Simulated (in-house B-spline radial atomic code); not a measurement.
**Sr³⁴⁺: isotopes**

What do the measured radii and masses of the isotopes do to the energy of Sr³⁴⁺?

The numbers are computed with in-house B-spline radial atomic code version 1 (Dirac-Hartree-Fock, average of configuration, Fermi nucleus, basis-set limit), except any that are marked as measured or tabulated.

### 1 What is computed

- element: strontium (Z = 38)
- charge: +34
- electrons: 4
- configuration: 1s2 2s2
- Hamiltonian: Dirac-Coulomb
- nucleus: Fermi, rms radius 4.257 fm

Settings, as recorded:

```ini
Z = 38
electrons = 4.0
configuration = 1s2 2s2
hamiltonian = dirac
method = hf
spin_polarised = False
nucleus = fermi
rms_radius = 4.2569
mass_number = 77
atomic_mass = 76.937945454
speed_of_light = 137.035999084
```

This reference run was done before. Its total energy is -1782.109521 hartree (electron-nucleus part -3699.0394, recoil term 0.01270673), and its levels are (the highest eight at most):

| orbital | occupation | energy (eV) | <r> (bohr) |
| --- | --- | --- | --- |
| 1s1/2 | 2 | -18969.7 | 0.03887 |
| 2s1/2 | 2 | -4462.05 | 0.1600 |

### 2 Mass number 78

Settings, as recorded:

```ini
Z = 38
electrons = 4.0
configuration = 1s2 2s2
hamiltonian = dirac
method = hf
spin_polarised = False
nucleus = fermi
rms_radius = 4.2561
mass_number = 78
atomic_mass = 77.932179979
speed_of_light = 137.035999084
```

The program writes no log. Results of the run, from its result record (rounded, main fields):

```text
{
  "status": "converged",
  "iterations": 7,
  "energy [hartree]": {"total": -1782.10953298, "kinetic": 1857.02175354, "nuclear": -3699.03943297, "coulomb": 91.4125603321, "exact_exchange": -31.5044138695},
  "breit [hartree]": {"gaunt": 0.8924978, "retardation": -0.01733246, "frequency_dependence": 0.0005878536},
  "qed [hartree]": {"self_energy": 1.260885, "uehling": -0.1364477, "wichmann_kroll": 0.001707216},
  "recoil [hartree]": 0.01254462,
  "total_with_corrections [hartree]": -1780.09509059,
  "orbitals [hartree, bohr; first row names the columns]": [
    ["name", "occ", "eps", "<r>"],
    ["1s1/2", 2.0, -697.12338418, 0.038869],
    ["2s1/2", 2.0, -163.97730908, 0.16004]
  ],
  "sum_r [bohr^k]": {"-1": 97.34396, "1": 0.3978233, "2": 0.06408997},
  "energy_minus_base [hartree]": -1.15927983e-05,
  "energy_minus_base_with_corrections [hartree]": -0.0001737242
}
```

Wall time 0.31 s (1 thread, shared host).

energy_minus_base is the energy less that of the reference run.

### 3 Mass number 79

Settings, as recorded:

```ini
Z = 38
electrons = 4.0
configuration = 1s2 2s2
hamiltonian = dirac
method = hf
spin_polarised = False
nucleus = fermi
rms_radius = 4.2586
mass_number = 79
atomic_mass = 78.929704692
speed_of_light = 137.035999084
```

Main fields:

```text
{
  "status": "converged",
  "iterations": 7,
  "energy [hartree]": {"total": -1782.10949674, "kinetic": 1857.02161437, "nuclear": -3699.03925649, "coulomb": 91.4125585336, "exact_exchange": -31.5044131604},
  "breit [hartree]": {"gaunt": 0.8924977, "retardation": -0.01733246, "frequency_dependence": 0.0005878536},
  "qed [hartree]": {"self_energy": 1.260885, "uehling": -0.1364475, "wichmann_kroll": 0.001707215},
  "recoil [hartree]": 0.01238608,
  "total_with_corrections [hartree]": -1780.09521282,
  "orbitals [hartree, bohr; first row names the columns]": [
    ["name", "occ", "eps", "<r>"],
    ["1s1/2", 2.0, -697.12336852, 0.038869],
    ["2s1/2", 2.0, -163.97730716, 0.16004]
  ],
  "sum_r [bohr^k]": {"-1": 97.34396, "1": 0.3978234, "2": 0.06408997},
  "energy_minus_base [hartree]": 2.46411487e-05,
  "energy_minus_base_with_corrections [hartree]": -0.0002959591
}
```

It took 0.32 s on 1 thread, shared host.

### 4 Mass number 80

Settings, as recorded:

```ini
Z = 38
electrons = 4.0
configuration = 1s2 2s2
hamiltonian = dirac
method = hf
spin_polarised = False
nucleus = fermi
rms_radius = 4.2562
mass_number = 80
atomic_mass = 79.924517538
speed_of_light = 137.035999084
```

Main fields:

```text
{
  "status": "converged",
  "iterations": 7,
  "energy [hartree]": {"total": -1782.10953153, "kinetic": 1857.02174798, "nuclear": -3699.03942593, "coulomb": 91.4125602608, "exact_exchange": -31.5044138413},
  "breit [hartree]": {"gaunt": 0.8924978, "retardation": -0.01733246, "frequency_dependence": 0.0005878536},
  "qed [hartree]": {"self_energy": 1.260885, "uehling": -0.1364477, "wichmann_kroll": 0.001707216},
  "recoil [hartree]": 0.01223191,
  "total_with_corrections [hartree]": -1780.09540186,
  "orbitals [hartree, bohr; first row names the columns]": [
    ["name", "occ", "eps", "<r>"],
    ["1s1/2", 2.0, -697.12338355, 0.038869],
    ["2s1/2", 2.0, -163.977309, 0.16004]
  ],
  "sum_r [bohr^k]": {"-1": 97.34396, "1": 0.3978233, "2": 0.06408997},
  "energy_minus_base [hartree]": -1.01438156e-05,
  "energy_minus_base_with_corrections [hartree]": -0.0004849989
}
```

It took 0.13 s on 1 thread, shared host.

### 5 Mass number 81

Settings, as recorded:

```ini
Z = 38
electrons = 4.0
configuration = 1s2 2s2
hamiltonian = dirac
method = hf
spin_polarised = False
nucleus = fermi
rms_radius = 4.2547
mass_number = 81
atomic_mass = 80.923211393
speed_of_light = 137.035999084
```

Main fields:

```text
{
  "status": "converged",
  "iterations": 7,
  "energy [hartree]": {"total": -1782.10955326, "kinetic": 1857.02183144, "nuclear": -3699.03953178, "coulomb": 91.4125613395, "exact_exchange": -31.5044142666},
  "breit [hartree]": {"gaunt": 0.8924978, "retardation": -0.01733246, "frequency_dependence": 0.0005878536},
  "qed [hartree]": {"self_energy": 1.260885, "uehling": -0.1364478, "wichmann_kroll": 0.001707216},
  "recoil [hartree]": 0.01208095,
  "total_with_corrections [hartree]": -1780.09557457,
  "orbitals [hartree, bohr; first row names the columns]": [
    ["name", "occ", "eps", "<r>"],
    ["1s1/2", 2.0, -697.12339294, 0.038869],
    ["2s1/2", 2.0, -163.97731015, 0.16004]
  ],
  "sum_r [bohr^k]": {"-1": 97.34396, "1": 0.3978233, "2": 0.06408997},
  "energy_minus_base [hartree]": -3.18753177e-05,
  "energy_minus_base_with_corrections [hartree]": -0.0006577131
}
```

Run time: 0.31 s. Hardware: 1 thread, shared host.

### 6 Mass number 82

Settings, as recorded:

```ini
Z = 38
electrons = 4.0
configuration = 1s2 2s2
hamiltonian = dirac
method = hf
spin_polarised = False
nucleus = fermi
rms_radius = 4.2478
mass_number = 82
atomic_mass = 81.918399845
speed_of_light = 137.035999084
```

Main fields:

```text
{
  "status": "converged",
  "iterations": 7,
  "energy [hartree]": {"total": -1782.10965313, "kinetic": 1857.02221512, "nuclear": -3699.04001834, "coulomb": 91.4125663004, "exact_exchange": -31.5044162219},
  "breit [hartree]": {"gaunt": 0.892498, "retardation": -0.01733247, "frequency_dependence": 0.0005878537},
  "qed [hartree]": {"self_energy": 1.260885, "uehling": -0.1364482, "wichmann_kroll": 0.001707218},
  "recoil [hartree]": 0.01193419,
  "total_with_corrections [hartree]": -1780.09582141,
  "orbitals [hartree, bohr; first row names the columns]": [
    ["name", "occ", "eps", "<r>"],
    ["1s1/2", 2.0, -697.12343608, 0.038869],
    ["2s1/2", 2.0, -163.97731544, 0.16004]
  ],
  "sum_r [bohr^k]": {"-1": 97.34397, "1": 0.3978233, "2": 0.06408997},
  "energy_minus_base [hartree]": -0.000131750677,
  "energy_minus_base_with_corrections [hartree]": -0.0009045525
}
```

It took 0.31 s on 1 thread, shared host.

### 7 Mass number 83

Settings, as recorded:

```ini
Z = 38
electrons = 4.0
configuration = 1s2 2s2
hamiltonian = dirac
method = hf
spin_polarised = False
nucleus = fermi
rms_radius = 4.2455
mass_number = 83
atomic_mass = 82.917554372
speed_of_light = 137.035999084
```

Main fields:

```text
{
  "status": "converged",
  "iterations": 7,
  "energy [hartree]": {"total": -1782.10968639, "kinetic": 1857.02234288, "nuclear": -3699.04018035, "coulomb": 91.4125679515, "exact_exchange": -31.5044168729},
  "breit [hartree]": {"gaunt": 0.8924981, "retardation": -0.01733247, "frequency_dependence": 0.0005878538},
  "qed [hartree]": {"self_energy": 1.260885, "uehling": -0.1364483, "wichmann_kroll": 0.001707219},
  "recoil [hartree]": 0.01179038,
  "total_with_corrections [hartree]": -1780.09599855,
  "orbitals [hartree, bohr; first row names the columns]": [
    ["name", "occ", "eps", "<r>"],
    ["1s1/2", 2.0, -697.12345045, 0.038869],
    ["2s1/2", 2.0, -163.9773172, 0.16004]
  ],
  "sum_r [bohr^k]": {"-1": 97.34398, "1": 0.3978233, "2": 0.06408997},
  "energy_minus_base [hartree]": -0.000165009394,
  "energy_minus_base_with_corrections [hartree]": -0.001081684
}
```

It took 0.31 s on 1 thread, shared host.

### 8 Mass number 84

Settings, as recorded:

```ini
Z = 38
electrons = 4.0
configuration = 1s2 2s2
hamiltonian = dirac
method = hf
spin_polarised = False
nucleus = fermi
rms_radius = 4.2394
mass_number = 84
atomic_mass = 83.913419118
speed_of_light = 137.035999084
```

Main fields:

```text
{
  "status": "converged",
  "iterations": 7,
  "energy [hartree]": {"total": -1782.10977452, "kinetic": 1857.02268143, "nuclear": -3699.04060968, "coulomb": 91.4125723274, "exact_exchange": -31.5044185978},
  "breit [hartree]": {"gaunt": 0.8924983, "retardation": -0.01733247, "frequency_dependence": 0.0005878539},
  "qed [hartree]": {"self_energy": 1.260885, "uehling": -0.1364486, "wichmann_kroll": 0.00170722},
  "recoil [hartree]": 0.01165046,
  "total_with_corrections [hartree]": -1780.09622677,
  "orbitals [hartree, bohr; first row names the columns]": [
    ["name", "occ", "eps", "<r>"],
    ["1s1/2", 2.0, -697.12348852, 0.038869],
    ["2s1/2", 2.0, -163.97732187, 0.16004]
  ],
  "sum_r [bohr^k]": {"-1": 97.34399, "1": 0.3978233, "2": 0.06408996},
  "energy_minus_base [hartree]": -0.000253137609,
  "energy_minus_base_with_corrections [hartree]": -0.0013099128
}
```

It took 0.31 s on 1 thread, shared host.

### 9 Mass number 85

Settings, as recorded:

```ini
Z = 38
electrons = 4.0
configuration = 1s2 2s2
hamiltonian = dirac
method = hf
spin_polarised = False
nucleus = fermi
rms_radius = 4.2304
mass_number = 85
atomic_mass = 84.912932041
speed_of_light = 137.035999084
```

Main fields:

```text
{
  "status": "converged",
  "iterations": 7,
  "energy [hartree]": {"total": -1782.10990434, "kinetic": 1857.0231802, "nuclear": -3699.04124217, "coulomb": 91.4125787751, "exact_exchange": -31.5044211392},
  "breit [hartree]": {"gaunt": 0.8924985, "retardation": -0.01733247, "frequency_dependence": 0.000587854},
  "qed [hartree]": {"self_energy": 1.260885, "uehling": -0.1364491, "wichmann_kroll": 0.001707223},
  "recoil [hartree]": 0.01151332,
  "total_with_corrections [hartree]": -1780.09649398,
  "orbitals [hartree, bohr; first row names the columns]": [
    ["name", "occ", "eps", "<r>"],
    ["1s1/2", 2.0, -697.1235446, 0.038869],
    ["2s1/2", 2.0, -163.97732875, 0.16004]
  ],
  "sum_r [bohr^k]": {"-1": 97.344, "1": 0.3978233, "2": 0.06408996},
  "energy_minus_base [hartree]": -0.000382951518,
  "energy_minus_base_with_corrections [hartree]": -0.001577123
}
```

Run time: 0.31 s. Hardware: 1 thread, shared host.

### 10 The shifts

All values are changes from the reference run; energy changes under 4e-05 eV count as noise.

| change | rms radius (fm) | δ<r²> (fm²) | Δ total energy (eV) | Δ recoil term, not in the total or the levels (eV) | Δ 1s1/2 level (eV) | Δ 2s1/2 level (eV) |
| --- | --- | --- | --- | --- | --- | --- |
| mass number 78 | 4.2561 | -0.007 | -0.0003155 | -0.004411 | -0.0001362 | -1.671e-05 |
| mass number 79 | 4.2586 | +0.014 | +0.0006705 | -0.008725 | +0.0002897 | +3.551e-05 |
| mass number 80 | 4.2562 | -0.006 | -0.000276 | -0.01292 | -0.0001192 | -1.461e-05 |
| mass number 81 | 4.2547 | -0.019 | -0.0008674 | -0.01703 | -0.0003747 | -4.593e-05 |
| mass number 82 | 4.2478 | -0.077 | -0.003585 | -0.02102 | -0.001549 | -0.0001899 |
| mass number 83 | 4.2455 | -0.097 | -0.00449 | -0.02494 | -0.00194 | -0.0002378 |
| mass number 84 | 4.2394 | -0.149 | -0.006888 | -0.02874 | -0.002976 | -0.0003648 |
| mass number 85 | 4.2304 | -0.225 | -0.01042 | -0.03247 | -0.004502 | -0.0005518 |

**Reading.** The total energy moves by 46.3 meV for each fm² of δ<r²> (from mass number 85): a larger nucleus binds the s electrons less. For that pair the recoil (mass) term changes by 0.032 eV against 0.010 eV from size, so mass rules the shift. The recoil term is approximate.
